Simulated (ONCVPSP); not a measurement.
# Rubidium: generating and testing an ONCV potential

Task: generate the file, and judge it by its errors in other configurations, its logarithmic derivatives, its ghosts and its cutoff.

Method: ONCVPSP 4.0.1, PBEsol, scalar-relativistic.

### Step 1. Settings

The settings as typed:

* element: rubidium (Rb, Z = 37)
* type: optimised norm-conserving Vanderbilt (ONCV)
* frozen core: [Ar] 3d10
* valence charge: 9
* reference configuration: 4s2 4p6 5s1
* partial waves: 4s+5s: rc 2.90 bohr, ncon 3, nbas 6, qcut 3.4 1/bohr, 3 projectors, debl 3.5 Ha; 4p: rc 2.35 bohr, ncon 3, nbas 6, qcut 6 1/bohr, 2 projectors, debl 0.4 Ha; d scattering state at 0.04 Ha: rc 2.35 bohr, ncon 4, nbas 8, qcut 4.8 1/bohr, local; f scattering state at 0.05 Ha: rc 2.40 bohr, ncon 4, nbas 9, qcut 4 1/bohr, 2 projectors, debl 1.9 Ha
* local potential: the d channel
* core correction: Teter function, parameters optimised by the program

The nodes and maxima of the atom's own shells, from an earlier all-electron run, set the scale for the radii.

All-electron outer shells of the reference configuration (PBEsol, scalar-relativistic, ld1.x):

```csv
shell,level (eV),outermost node (bohr),outermost maximum (bohr)
3d,-103.99,–,0.39
4s,-31.91,0.62,1.25
4p,-15.98,0.64,1.42
5s,-2.22,1.79,4.43
5p,-0.74,2.20,6.14
```

### Step 2. Generation

Rb.dat reads:

```
# ATOM AND REFERENCE CONFIGURATION
# atsym  z   nc   nv     iexc    psfile
  Rb 37.00    6    3  -116133      upf
#
#   n    l    f
    1    0    2.00
    2    0    2.00
    2    1    6.00
    3    0    2.00
    3    1    6.00
    3    2   10.00
    4    0    2.00
    4    1    6.00
    5    0    1.00
#
# PSEUDOPOTENTIAL AND OPTIMIZATION
# lmax
    3
#
#   l,   rc,      ep,       ncon, nbas, qcut
    0    2.90    0.00    3    6    3.40
    1    2.35    0.00    3    6    6.00
    2    2.35    0.04    4    8    4.80
    3    2.40    0.05    4    9    4.00
#
# LOCAL POTENTIAL
# lloc, lpopt,  rc(5),   dvloc0
    2    5    2.35    0.00
#
# VANDERBILT-KLEINMAN-BYLANDER PROJECTORs
# l, nproj, debl
    0    3    3.50
    1    2    0.40
    2    0    3.40
    3    2    1.90
#
# MODEL CORE CHARGE
# icmod, fcfact, rcfact
    4    0.30    0.00
#
# LOG DERIVATIVE ANALYSIS
# epsh1, epsh2, depsh
   -3.00    5.00    0.02
#
# OUTPUT GRID
# rlmax, drl
    6.00    0.01
#
# TEST CONFIGURATIONS
# ncnf
    4
# nvcnf
#   n    l    f
    3
    4    0    2.00
    4    1    6.00
    5    0    0.00
#
    3
    4    0    2.00
    4    1    6.00
    5    0    0.50
#
    4
    4    0    2.00
    4    1    6.00
    5    0    0.00
    5    1    1.00
#
    3
    4    0    2.00
    4    1    5.00
    5    0    1.00
#
```

Launch:

```
$ oncvpsp.x < Rb.dat > Rb.out
```

The output, Rb.out (without the consistency checks and plot data):

```text
ONCVPSP  (Optimized Norm-Conservinng Vanderbilt PSeudopotential)
scalar-relativistic version 4.0.1

#   n    l    f        energy (Ha)
    1    0    2.00    -5.5208805E+02
    2    0    2.00    -7.3752615E+01
    2    1    6.00    -6.5396625E+01
    3    0    2.00    -1.0934922E+01
    3    1    6.00    -8.2558557E+00
    3    2   10.00    -3.8215553E+00
    4    0    2.00    -1.1725169E+00
    4    1    6.00    -5.8719737E-01
    5    0    1.00    -8.1674736E-02

Reference configufation results
  iterations    25
  all-electron total energy (Ha)   -2.97934329D+03

Begin loop to  construct optimized pseudo wave functions
and semi-local pseudopoentials for all angular momenta

   Wellstate for l =  0  n =  8
     eigenvalue =   3.4183
     asymptotic potential =   3.9183
     half-point radius =  4.8929

Calculating optimized projector #   1

 for l=   0

    Fraction of norm inside rc  0.986466
    Optimizing pswf for qcut=   3.39 a_B^-1,  ecut=   5.76 Ha
    Residual kinetic energy error=  8.00D-07 Ha

    Energy error per electron        Cutoff
         Ha          eV             Ha
         0.01000     0.27211        2.51
         0.00100     0.02721        3.50
         0.00010     0.00272        4.38
         0.00001     0.00027        5.10

Calculating optimized projector #   2

 for l=   0

    Fraction of norm inside rc  0.083597
    Optimizing pswf for qcut=   3.39 a_B^-1,  ecut=   5.76 Ha
    Residual kinetic energy error=  4.99D-06 Ha

    Energy error per electron        Cutoff
         Ha          eV             Ha
         0.01000     0.27211        1.59
         0.00100     0.02721        2.56
         0.00010     0.00272        3.46
         0.00001     0.00027        4.39

Calculating optimized projector #   3

 for l=   0

    Fraction of norm inside rc  0.165054
    Optimizing pswf for qcut=   3.39 a_B^-1,  ecut=   5.76 Ha
    Residual kinetic energy error=  2.37D-02 Ha

    Energy error per electron        Cutoff
         Ha          eV             Ha
         0.01000     0.27211        7.11
         0.00100     0.02721       18.81
         0.00010     0.00272       24.24
         0.00001     0.00027       43.50

WARNING wellstate: negative energy specified for n= 5 l=  1
WARNING scattering state with energy  0.25000000
WARNING will be used for the first projector

   Wellstate for l =  1  n =  5
     eigenvalue =   0.2500
     asymptotic potential =   0.7500
     half-point radius =  4.9982

Calculating optimized projector #   1

 for l=   1

    Fraction of norm inside rc  0.842097
    Optimizing pswf for qcut=   5.99 a_B^-1,  ecut=  17.95 Ha
    Residual kinetic energy error=  1.37D-07 Ha

    Energy error per electron        Cutoff
         Ha          eV             Ha
         0.01000     0.27211        4.91
         0.00100     0.02721        6.60
         0.00010     0.00272        8.00
         0.00001     0.00027       11.41

Calculating optimized projector #   2

 for l=   1

    Fraction of norm inside rc  0.116564
    Optimizing pswf for qcut=   5.99 a_B^-1,  ecut=  17.95 Ha
    Residual kinetic energy error=  5.16D-08 Ha

    Energy error per electron        Cutoff
         Ha          eV             Ha
         0.01000     0.27211        4.39
         0.00100     0.02721        6.18
         0.00010     0.00272        7.65
         0.00001     0.00027       12.87

   Wellstate for l =  2  n =  4
     eigenvalue =   0.0400
     asymptotic potential =   0.5400
     half-point radius = 10.8387

Calculating optimized projector #   1

 for l=   2

    Fraction of norm inside rc  0.181501
    Optimizing pswf for qcut=   4.80 a_B^-1,  ecut=  11.54 Ha
    Residual kinetic energy error=  1.05D-05 Ha

    Energy error per electron        Cutoff
         Ha          eV             Ha
         0.01000     0.27211        4.52
         0.00100     0.02721        7.25
         0.00010     0.00272        9.46
         0.00001     0.00027       11.97

   Wellstate for l =  3  n =  4
     eigenvalue =   0.0500
     asymptotic potential =   0.5500
     half-point radius = 39.1969

   Wellstate for l =  3  n =  6
     eigenvalue =   1.9500
     asymptotic potential =   2.4500
     half-point radius =  5.2411

Calculating optimized projector #   1

 for l=   3

    Fraction of norm inside rc  0.000055
    Optimizing pswf for qcut=   4.00 a_B^-1,  ecut=   8.02 Ha
    Residual kinetic energy error=  1.05D-07 Ha

    Energy error per electron        Cutoff
         Ha          eV             Ha
         0.01000     0.27211        0.08
         0.00100     0.02721        0.27
         0.00010     0.00272        0.59
         0.00001     0.00027        2.19

Calculating optimized projector #   2

 for l=   3

    Fraction of norm inside rc  0.220889
    Optimizing pswf for qcut=   4.00 a_B^-1,  ecut=   8.02 Ha
    Residual kinetic energy error=  3.26D-02 Ha

    Energy error per electron        Cutoff
         Ha          eV             Ha
         0.01000     0.27211        9.82
         0.00100     0.02721       28.30
         0.00010     0.00272       68.03
         0.00001     0.00027       76.37

Construct Vanderbilt / Kleinmman-Bylander projectors

B matrix Hermiticity error, ll=   0
   1   2    4.2544E-05
   1   3   -2.9779E-04
   2   3    5.8934E-05

  Orthonormal projector coefficients  2.8282E+00  9.1920E-01  1.8755E-01

B matrix Hermiticity error, ll=   1
   1   2    5.2418E-05

  Orthonormal projector coefficients -1.1475E+01  3.9144E-01

B matrix Hermiticity error, ll=   3
   1   2   -5.4654E-07

  Orthonormal projector coefficients -2.8596E+00 -5.7178E-01

Model core correction analysis
  based on d2Exc/dn_idn_j

d2excae - all-electron derivatives

   -3.063315D-02   -2.604023D-02   -1.430435D-03
   -2.604051D-02   -2.517322D-02   -2.716065D-03
   -1.429196D-03   -2.713262D-03   -3.671006D-02

d2excps - pseudofunction derivatives with no core correction

   -4.208176D-02   -2.883896D-02   -2.194086D-03
   -2.883991D-02   -2.757261D-02   -2.864747D-03
   -2.193343D-03   -2.861955D-03   -3.675442D-02

rms 2nd derivative error    4.132671E-03

rmatch, rhocmatch    0.9867    4.1388

Coarse scan for minimum error
  matrix elements: rms 2nd-derivative errors (mHa)
  column index : amplitude prefactor to rhocmatch
  row index : scale prefactor to rmatch

         1.500  2.000  2.500  3.000  3.500  4.000  4.500  5.000  5.500  6.000

  1.0    2.601  2.290  2.035  1.820  1.635  1.475  1.335  1.211  1.100  1.002
  1.1    2.270  1.894  1.584  1.326  1.110  0.929  0.780  0.664  0.582  0.537
  1.2    1.926  1.490  1.142  0.869  0.676  0.574  0.571  0.641  0.750  0.873
  1.3    1.581  1.109  0.782  0.634  0.679  0.837  1.032  1.231  1.424  1.607
  1.4    1.257  0.829  0.719  0.890  1.161  1.444  1.715  1.969  2.205  2.424
  1.5    1.004  0.809  1.046  1.416  1.789  2.139  2.460  2.755  3.027  3.279
  1.6    0.909  1.091  1.552  2.028  2.469  2.870  3.235  3.567  3.872  4.153
  1.7    1.038  1.530  2.123  2.676  3.174  3.621  4.025  4.391  4.726  5.034
  1.8    1.340  2.034  2.722  3.340  3.888  4.377  4.815  5.212  5.573  5.905
  1.9    1.731  2.566  3.333  4.006  4.599  5.123  5.592  6.014  6.396  6.746

Nelder-Mead iteration
 converged in  12 steps
amplitude prefactor, scale prefactor
    6.8719    1.0849

Optimized Teter model core charge

d2excps - pseudofunction derivatives with core correction

   -3.087877D-02   -2.544554D-02   -1.523449D-03
   -2.544550D-02   -2.647552D-02   -2.659300D-03
   -1.522205D-03   -2.656495D-03   -3.671454D-02

rms 2nd derivative error    5.257558E-04

Pseudoatom total energy  -24.595625

Diagnostic tests using Vanderbilt-Kleinman-Bylander pseudopotentials
  1 or more projectors used as specified by nproj input data

   l    rcore       rmatch      e in        delta e   norm test  slope test

   0   2.9135515   3.0020132  -1.1725169   0.0000004   1.0000801   1.0000711
   0   2.9135515   3.0020132  -0.0816747   0.0000021   1.0000345   0.9999796
   0   2.9135515   3.0020132   3.4183253   0.0002239   1.0000271   1.0000271

   1   2.3631613   2.4349120  -0.5871974   0.0000033   0.9997995   0.9998102
   1   2.3631613   2.4349120   0.2500000   0.0000162   1.0005797   1.0005797

   2   2.3631613   2.4349120   0.0400000   0.0000006   1.0000004   1.0000004

   3   2.4059540   2.4790040   0.0500000   0.0000045   1.0000153   1.0000153
   3   2.4059540   2.4790040   1.9500000   0.0000009   1.0001158   1.0001158

 Testing for bound ghosts
   n   l    E NL Schr. Eq   E Basis Diag.   E Cutoff

   1   0       -1.172516       -1.172474     22.54
   2   0       -0.081673       -0.066518     22.54

       1                       -5.273781     27.80  WARNING - GHOST(-)
   2   1       -0.587194       -0.587144     27.80

 Testing for highly-localized positive-energy ghosts
       l    <radius>/rc     E Basis Diag.   E Cutoff

Test configuration 0

   n   l     f        eae           eps        diff
   1   0  2.0000 -552.08805254
   2   0  2.0000  -73.75261490
   2   1  6.0000  -65.39662493
   3   0  2.0000  -10.93492197
   3   1  6.0000   -8.25585572
   3   2 10.0000   -3.82155528
   4   0  2.0000   -1.17251691   -1.17251647    4.46D-07
   4   1  6.0000   -0.58719737   -0.58719404    3.32D-06
   5   0  1.0000   -0.08167474   -0.08167267    2.06D-06

    Total energies and differences
      AE_ref= -2.97934329D+03  AE_tst= -2.97934329D+03  dif=  0.00D+00
      PS_ref= -2.45956247D+01  PS_tst= -2.45956247D+01  dif= -2.84D-13
      PSP excitation error=  2.84D-13

Test configuration 1

   n   l     f        eae           eps        diff
   1   0  2.0000 -552.29965321
   2   0  2.0000  -73.96407482
   2   1  6.0000  -65.60806993
   3   0  2.0000  -11.14625250
   3   1  6.0000   -8.46716425
   3   2 10.0000   -4.03282975
   4   0  2.0000   -1.38250950   -1.38314699   -6.37D-04
   4   1  6.0000   -0.79531592   -0.79541711   -1.01D-04

    Total energies and differences
      AE_ref= -2.97934329D+03  AE_tst= -2.97919375D+03  dif=  1.50D-01
      PS_ref= -2.45956247D+01  PS_tst= -2.44460748D+01  dif=  1.50D-01
      PSP excitation error= -1.74D-05

Test configuration 2

   n   l     f        eae           eps        diff
   1   0  2.0000 -552.18627881
   2   0  2.0000  -73.85077921
   2   1  6.0000  -65.49478567
   3   0  2.0000  -11.03303023
   3   1  6.0000   -8.35395586
   3   2 10.0000   -3.91964191
   4   0  2.0000   -1.27012451   -1.27035585   -2.31D-04
   4   1  6.0000   -0.68419731   -0.68422414   -2.68D-05
   5   0  0.5000   -0.14857125   -0.14857864   -7.39D-06

    Total energies and differences
      AE_ref= -2.97934329D+03  AE_tst= -2.97928591D+03  dif=  5.74D-02
      PS_ref= -2.45956247D+01  PS_tst= -2.45382420D+01  dif=  5.74D-02
      PSP excitation error= -2.95D-06

Test configuration 3

   n   l     f        eae           eps        diff
   1   0  2.0000 -552.14218654
   2   0  2.0000  -73.80680889
   2   1  6.0000  -65.45077762
   3   0  2.0000  -10.98916874
   3   1  6.0000   -8.31008657
   3   2 10.0000   -3.87577037
   4   0  2.0000   -1.22643644   -1.22695288   -5.16D-04
   4   1  6.0000   -0.63995416   -0.64004734   -9.32D-05
   5   1  1.0000   -0.04873937   -0.04873364    5.73D-06

    Total energies and differences
      AE_ref= -2.97934329D+03  AE_tst= -2.97928844D+03  dif=  5.48D-02
      PS_ref= -2.45956247D+01  PS_tst= -2.45407539D+01  dif=  5.49D-02
      PSP excitation error= -2.20D-05

Test configuration 4

   n   l     f        eae           eps        diff
   1   0  2.0000 -552.56213905
   2   0  2.0000  -74.22042708
   2   1  6.0000  -65.86530942
   3   0  2.0000  -11.39722558
   3   1  6.0000   -8.71800456
   3   2 10.0000   -4.28305808
   4   0  2.0000   -1.58563712   -1.59084240   -5.21D-03
   4   1  5.0000   -0.97830125   -0.97863373   -3.32D-04
   5   0  1.0000   -0.29664164   -0.29682239   -1.81D-04

    Total energies and differences
      AE_ref= -2.97934329D+03  AE_tst= -2.97856606D+03  dif=  7.77D-01
      PS_ref= -2.45956247D+01  PS_tst= -2.38181008D+01  dif=  7.78D-01
      PSP excitation error= -2.99D-04
```

It took 9.2 s on 1 thread of Intel Xeon 6975P-C, shared host.

The projector energies used in the p channel were -0.587, 0.250 Ha; the program set a typed value aside.

All-electron and pseudo partial waves u(r) = r·R(r), from the program's wave files:

```csv
r (bohr),4s AE,4s PS
0.145,0.2693,0.1684
0.290,-0.3415,0.3291
0.435,-0.4467,0.4751
0.580,-0.1108,0.6003
0.725,0.3041,0.7003
0.870,0.6318,0.7725
1.015,0.8354,0.8158
1.160,0.9297,0.8312
1.305,0.9429,0.8213
1.450,0.9025,0.7898
1.595,0.8308,0.7412
1.740,0.7440,0.6803
1.885,0.6529,0.6120
2.030,0.5642,0.5405
2.175,0.4817,0.4696
2.320,0.4075,0.4022
2.465,0.3420,0.3402
2.610,0.2853,0.2849
2.755,0.2369,0.2368
2.900,0.1958,0.1958
3.045,0.1613,0.1613
3.190,0.1325,0.1325
3.335,0.1086,0.1086
3.480,0.0889,0.0889
3.625,0.0726,0.0726
3.770,0.0592,0.0592
```

Densities times 4π (e/bohr³); a dash where the program caps the true core:

```csv
r (bohr),pseudo valence,true core,model core
0.145,2.938,–,26.84
0.435,3.586,–,16.73
0.725,4.144,28.27,6.196
1.015,3.955,3.353,1.194
1.305,3.058,0.4029,0.08104
1.595,1.966,0.05309,1.957e-05
1.885,1.099,0.007555,0.000403
2.175,0.5636,0.001137,2.972e-06
2.465,0.2808,0.0001778,1.609e-05
2.755,0.1426,2.866e-05,1.058e-06
3.045,0.07655,4.712e-06,1.225e-06
3.335,0.04484,7.417e-07,0
3.625,0.02908,1e-07,0
```

### Step 3. Transferability, from the output's test configurations

Energies count from the reference configuration 4s2 4p6 5s1; the error is all-electron less pseudo.

| valence configuration | charge | ΔE all-electron (eV) | error AE − PS (meV) |
| --- | --- | --- | --- |
| 4s2 4p6 5s0 | +1 | 4.069 | -0.5 |
| 4s2 4p6 5s0.5 | +0.5 | 1.561 | -0.1 |
| 4s2 4p6 5s0 5p1 | 0 | 1.493 | -0.6 |
| 4s2 4p5 5s1 | +1 | 21.149 | -8.1 |

### Step 4. Does it scatter like the atom?

Taken from the files of the generation run. The phase is arctan(r·R′/R) of the radial function R, unwrapped, with energies in Ha. A pole is an energy at which the radial function vanishes at the test radius. The pseudo phase is shifted by a multiple of π to meet the all-electron one at the reference energy. Levels narrower than the energy grid can be missing from the poles. The last column is the largest difference on the grid between −0.5 and +0.5 Ha.

| channel | radius (bohr) | reference (Ha) | poles AE | poles PS | window around the reference with phases within 0.05 rad (Ha) | largest difference near zero (rad) |
| --- | --- | --- | --- | --- | --- | --- |
| s | 2.95 | -0.08 | -1.12, 1.51 | -1.12, 1.51 | the whole range | 0.000 |
| p | 2.39 | -0.59 | -0.22, 3.88 | -0.21 | below 1.0 | 0.001 |
| d | 2.39 | 0.04 | 1.02 | 1.04 | below 2.0 | 0.001 |
| f | 2.43 | 0.05 | 2.14 | 2.14 | below 3.2 | 0.000 |

Phases (rad) along the scan:

```csv
E (Ha),d AE,d PS,f AE,f PS
-2.98,1.362,1.362,1.388,1.388
-2.54,1.340,1.340,1.373,1.373
-2.10,1.309,1.310,1.355,1.355
-1.66,1.265,1.265,1.330,1.330
-1.22,1.191,1.191,1.296,1.296
-0.78,1.039,1.040,1.244,1.244
-0.34,0.569,0.571,1.157,1.157
0.10,-0.785,-0.785,0.973,0.973
0.54,-1.361,-1.359,0.417,0.418
0.98,-1.557,-1.552,-0.794,-0.793
1.42,-1.690,-1.680,-1.303,-1.302
1.86,-1.863,-1.835,-1.492,-1.492
2.30,-2.359,-2.221,-1.613,-1.613
2.74,-3.894,-3.670,-1.749,-1.746
3.18,-4.395,-4.344,-2.089,-2.051
3.62,-4.543,-4.521,-3.802,-3.576
4.06,-4.617,-4.604,-4.426,-4.362
4.50,-4.666,-4.657,-4.571,-4.531
4.94,-4.705,-4.697,-4.641,-4.606
```

### Step 5. Plane-wave cutoff and ghosts

From the same output: the cutoffs (Ha) at which the residual kinetic energy of the hardest occupied pseudo-wave falls to 1 and 0.1 mHa per electron are 6.6 Ha and 8.0 Ha.

The program's own ghost test: GHOST(-) flagged for p at -143.5 eV; no localised positive-energy state flagged.

Cutoff (Ha) at which the first wave of each channel reaches a given error (Ha per electron):

```csv
error,s,p,d,f
1.0e-02,2.5,4.9,4.5,0.1
3.2e-03,3.1,5.8,6.0,0.2
1.0e-03,3.5,6.6,7.3,0.3
3.2e-04,3.9,7.3,8.4,0.4
1.0e-04,4.4,8.0,9.5,0.6
3.2e-05,4.7,9.2,10.6,1.1
1.0e-05,5.1,11.4,12.0,2.2
```

### Step 6. Summary of results

| quantity | value |
| --- | --- |
| cutoffs for 1 and 0.1 mHa per electron, occupied waves | 6.6 Ha and 8.0 Ha |
| bound ghosts | p at -143.51 eV |
| GHOST(+) flags | none at low energy |
| largest test error (AE − PS) | -8.1 meV, for 4s2 4p5 5s1 |
| largest phase difference near zero energy, channels read | 0.001 rad |
| rms error of d²Exc/dn², without and with the model core | 4.13 and 0.53 mHa |
| projector energies reset by the program | p: -0.587, 0.250 Ha |

It has a bound ghost (p), a state that the atom doesn't have, and that rules the file out. The worst unpolarised test, 4s2 4p5 5s1, is off by 8.1 meV on 21.1 eV; by total energies transferability rates as good. Atomic tests can pass in spite of a ghost, since they solve only for the levels asked. By its cutoff, 6.6 Ha for the looser tolerance, it is soft on the atom at that tolerance. At the looser tolerance the 4p wave is the slowest; 4s needs 4 Ha. Near zero energy the phases of the channels with partial waves agree within 0.001 rad. All of this concerns the isolated atom, not yet a solid.
